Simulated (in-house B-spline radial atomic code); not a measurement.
# At⁵²⁺: RPA and G0W0 on different mean-field starts

Aim: see how far the highest quasi-particle level and the RPA correlation energy of At⁵²⁺ depend on the orbitals that they are built on.

Method: RPA, second order, AC-SOSEX and G0W0 (contour deformation) on a scalar-relativistic mean field, all electrons; no spin-orbit coupling, Breit or QED terms, no two-electron picture change. Code: an in-house B-spline radial atomic code, version 1.

## (1) What is computed

```
element       : astatine (Z = 85)
charge        : +52
electrons     : 33
configuration : [Ar] 3d10 4s2 4p3
Hamiltonian   : scalar-relativistic (spin-free one-electron X2C), finite nucleus
starts        : Hartree-Fock, PBE, TPSS, BLYP
```

The outer shells:

At52+
```
[Ar] core
3d [↑↓][↑↓][↑↓][↑↓][↑↓]
4s [↑↓]
4p [↑ ][↑ ][↑ ]
```

## (2) The run with the Hartree-Fock start

Settings, as recorded:

```ini
Z = 85
electrons = 33.0
configuration = [Ar] 3d10 4s2 4p3
hamiltonian = x2c
method = hf
lmax = 9
rms_radius = 5.539118752509976
spin_polarised = True
box_radius = 2.04
intervals = 60
```

On the command line:

```
$ python run_gw.py task.json out
```

task.json lists these runs, among others, and the program works through them in turn.

Results of the run (chosen fields of its result record, rounded):

```text
{
  "status": "converged",
  "energies [hartree]": {
    "mean_field": -20823.16959,
    "exx_total": -20823.16959,
    "exchange": -305.9037126,
    "rpa": -2.9020702,
    "rpa_summed": -2.8630289,
    "direct_second_order": -3.0257817,
    "second_order_exchange": 0.89724967,
    "sosex": 0.87548555
  },
  "rpa_by_multipole [hartree]": [-0.595851, -1.14135, -0.480226, -0.313303, -0.156706, -0.0891811, -0.0446323, -0.0250241, -0.0114857, -0.00422387, -0.000924843, -0.000125693],
  "polarisability [bohr^3: independent particles, RPA]": [0.0189615, 0.0147354],
  "gap [hartree]": 12.07153,
  "levels [hartree]": [
    {"name": "4p up", "occ": 1, "e": -114.5473, "sx": -5.186459, "vxc": -5.186459, "sc": -0.05523403, "z": 0.9943806, "qp": -114.6039, "tail": -0.001407155},
    {"name": "4s down", "occ": 1, "e": -123.3944, "sx": -4.315477, "vxc": -4.315477, "sc": -0.1974912, "z": 0.9948305, "qp": -123.5933, "tail": -0.001328106},
    {"name": "4s up", "occ": 1, "e": -125.2155, "sx": -6.144388, "vxc": -6.144388, "sc": 0.6075363, "z": 0.8617647, "qp": -124.6092, "tail": -0.001141085},
    {"name": "4p down", "occ": 0, "e": -111.3229, "sx": -1.939043, "vxc": -1.939043, "sc": -0.1525156, "z": 0.9941065, "qp": -111.4768, "tail": -0.001400436}
  ]
}
```

Wall time 4.4 s (1 thread, shared host).

In the record, exx_total is the Hartree-Fock functional on the start's orbitals, rpa_summed the RPA energy up to lmax and rpa the same with the tail beyond it, gap the smallest same-spin excitation energy of the start. For a level, e is the start's value, sx and sc the exchange and correlation self-energies, vxc the start's own term, z the quasi-particle weight, and qp = e + sx − vxc + sc + tail. Deeper levels of weight under 0.85 meet poles of the self-energy and are not shown.

Highest level 4p↑: -3116.991 eV in the start, -3118.532 eV after G0W0, weight 0.99.

The largest part of the RPA energy comes from multipole 1 (40 % of the sum).

## (3) The run with the PBE start

The settings differ from step 2 so:

```diff
@@ -4,3 +4,3 @@
 hamiltonian = x2c
-method = hf
+method = pbe,pbe
 lmax = 9
```

Results of the run:

```text
{
  "status": "converged",
  "energies [hartree]": {
    "mean_field": -20826.49067,
    "exx_total": -20823.14139,
    "exchange": -305.8564789,
    "rpa": -3.00466,
    "rpa_summed": -2.9654058,
    "direct_second_order": -3.1488716,
    "second_order_exchange": 0.93496765,
    "sosex": 0.90861078
  },
  "rpa_by_multipole [hartree]": [-0.613894, -1.19612, -0.495646, -0.322353, -0.159746, -0.0904817, -0.0450853, -0.0252135, -0.0115586, -0.00424722, -0.000929218, -0.000126115],
  "polarisability [bohr^3: independent particles, RPA]": [0.0229534, 0.0169982],
  "gap [hartree]": 9.926809,
  "levels [hartree]": [
    {"name": "4p up", "occ": 1, "e": -113.3145, "sx": -5.218758, "vxc": -3.987573, "sc": -0.05451291, "z": 0.9925479, "qp": -114.6016, "tail": -0.001420068},
    {"name": "4s down", "occ": 1, "e": -122.5756, "sx": -4.35986, "vxc": -3.540811, "sc": -0.2149447, "z": 0.9934395, "qp": -123.6109, "tail": -0.001341258},
    {"name": "3d down", "occ": 1, "e": -202.0742, "sx": -11.27983, "vxc": -8.166327, "sc": 0.174676, "z": 0.9953793, "qp": -205.0164, "tail": -0.003376901},
    {"name": "4p down", "occ": 0, "e": -112.6488, "sx": -1.984454, "vxc": -3.321345, "sc": -0.1707945, "z": 0.9921598, "qp": -111.4841, "tail": -0.001422317}
  ]
}
```

Wall time 4.5 s (1 thread, shared host).

The 4p↑ level moves from -3083.445 to -3118.470 eV (weight 0.99).

## (4) The run with the TPSS start

The settings differ from step 3 so:

```diff
@@ -4,3 +4,3 @@
 hamiltonian = x2c
-method = pbe,pbe
+method = tpss,tpss
 lmax = 9
```

Results of the run:

```text
{
  "status": "converged",
  "energies [hartree]": {
    "mean_field": -20826.13046,
    "exx_total": -20823.15147,
    "exchange": -305.8577865,
    "rpa": -3.0003192,
    "rpa_summed": -2.9611146,
    "direct_second_order": -3.1438763,
    "second_order_exchange": 0.93347952,
    "sosex": 0.90725823
  },
  "rpa_by_multipole [hartree]": [-0.612604, -1.19459, -0.495003, -0.321947, -0.159547, -0.0903757, -0.0450305, -0.0251822, -0.0115438, -0.00424184, -0.00092804, -0.000125978],
  "polarisability [bohr^3: independent particles, RPA]": [0.0228619, 0.0169486],
  "gap [hartree]": 9.947674,
  "levels [hartree]": [
    {"name": "4p up", "occ": 1, "e": -113.3463, "sx": -5.215663, "vxc": -4.013881, "sc": -0.05457292, "z": 0.992606, "qp": -114.6041, "tail": -0.001417178},
    {"name": "4s down", "occ": 1, "e": -122.5261, "sx": -4.356785, "vxc": -3.486103, "sc": -0.2142742, "z": 0.9934958, "qp": -123.6124, "tail": -0.001339409},
    {"name": "3d down", "occ": 1, "e": -202.0727, "sx": -11.276, "vxc": -8.153137, "sc": 0.1739096, "z": 0.995406, "qp": -205.025, "tail": -0.003372796},
    {"name": "4p down", "occ": 0, "e": -112.5784, "sx": -1.982171, "vxc": -3.245807, "sc": -0.1697208, "z": 0.9922357, "qp": -111.4859, "tail": -0.001420126}
  ]
}
```

It took 3.8 s on 1 thread, shared host.

Highest level 4p↑: -3084.310 eV in the start, -3118.536 eV after G0W0, weight 0.99.

## (5) The run with the BLYP start

The settings differ from step 4 so:

```diff
@@ -4,3 +4,3 @@
 hamiltonian = x2c
-method = tpss,tpss
+method = b88,lyp
 lmax = 9
```

Results of the run:

```text
{
  "status": "converged",
  "energies [hartree]": {
    "mean_field": -20827.98858,
    "exx_total": -20823.13932,
    "exchange": -305.8655967,
    "rpa": -3.0049912,
    "rpa_summed": -2.9657396,
    "direct_second_order": -3.1492607,
    "second_order_exchange": 0.93504603,
    "sosex": 0.90867953
  },
  "rpa_by_multipole [hartree]": [-0.614146, -1.1962, -0.495666, -0.322352, -0.159743, -0.0904752, -0.0450823, -0.0252119, -0.011558, -0.004247, -0.000929146, -0.000126096],
  "polarisability [bohr^3: independent particles, RPA]": [0.0229535, 0.0169973],
  "gap [hartree]": 9.92652,
  "levels [hartree]": [
    {"name": "4p up", "occ": 1, "e": -113.3151, "sx": -5.219799, "vxc": -3.989935, "sc": -0.05452269, "z": 0.9925453, "qp": -114.6009, "tail": -0.00142025},
    {"name": "4s down", "occ": 1, "e": -122.5908, "sx": -4.361592, "vxc": -3.558375, "sc": -0.2150578, "z": 0.9934308, "qp": -123.6105, "tail": -0.001341585},
    {"name": "3d down", "occ": 1, "e": -202.0708, "sx": -11.2798, "vxc": -8.164992, "sc": 0.1747771, "z": 0.995388, "qp": -205.0142, "tail": -0.003376271},
    {"name": "4p down", "occ": 0, "e": -112.6643, "sx": -1.985676, "vxc": -3.339192, "sc": -0.1709761, "z": 0.9921509, "qp": -111.4832, "tail": -0.001422637}
  ]
}
```

Run time: 4.5 s. Hardware: 1 thread, shared host.

Highest level 4p↑: -3083.462 eV in the start, -3118.451 eV after G0W0, weight 0.99.

## (6) All runs in one table

```tsv
start	level	mean field (eV)	G0W0 (eV)	weight	RPA (hartree)	RPA+SOSEX (hartree)	α, direct RPA (bohr³)	time	miss (eV)
Hartree-Fock	4p↑	-3116.991	-3118.532	0.994	-2.90207	-2.02658	0.01474	4.4 s	+76.5
PBE	4p↑	-3083.445	-3118.470	0.993	-3.00466	-2.09605	0.01700	4.5 s	+76.5
TPSS	4p↑	-3084.310	-3118.536	0.993	-3.00032	-2.09306	0.01695	3.8 s	+76.5
BLYP	4p↑	-3083.462	-3118.451	0.993	-3.00499	-2.09631	0.01700	4.5 s	+76.5
```

The miss is the G0W0 removal energy (the level with its sign changed) less the tabulated theoretical ionisation energy, 3042.0 ± 4 eV. Times are single runs on a shared host.

## (7) Summary of results

```
                                          quantity                                                              value
   highest level, mean field (range over the runs)                                          -3116.991 to -3083.445 eV
         highest level, G0W0 (range over the runs)                                          -3118.536 to -3118.451 eV
                            RPA correlation energy                                           -3.005 to -2.902 hartree
                                         RPA+SOSEX                                         -2.0963 to -2.0266 hartree
tabulated theoretical ionisation energy (4p shell)  3042.0 ± 4 eV (NIST Atomic Spectra Database, ionization energies)
               G0W0 removal energy less that value                                                           +76.5 eV
```

In words: Across the starts the mean-field level varies by 33.5 eV and the G0W0 level by 0.085 eV (0.25 % as much). On the semilocal starts the correction is downwards, 34 to 35 eV, since their self-interaction lifts occupied levels. The RPA energy is largest in size on BLYP and smallest on Hartree-Fock, 3.4 % apart; over the runs it loosely follows the gap of the start, as smaller excitation energies give more correlation. The tabulated theoretical ionisation energy is 3042.0 ± 4 eV. G0W0 is off by about +76.5 eV (+2.5 %) in every run shown, whatever the start. Spin-orbit coupling is left out: in so heavy and highly charged an ion the half-filled shell is really jj-coupled, so the high-spin state computed here is a model and the comparison is rough. Read as a removal energy, the bare PBE level is off by +41.4 eV (+1.4 %), nearer than G0W0, but by cancellation: self-interaction lowers its value while this Hamiltonian leaves the G0W0 value too high. Spin-orbit coupling, which splits the 4p shell strongly in so heavy an element, is left out.
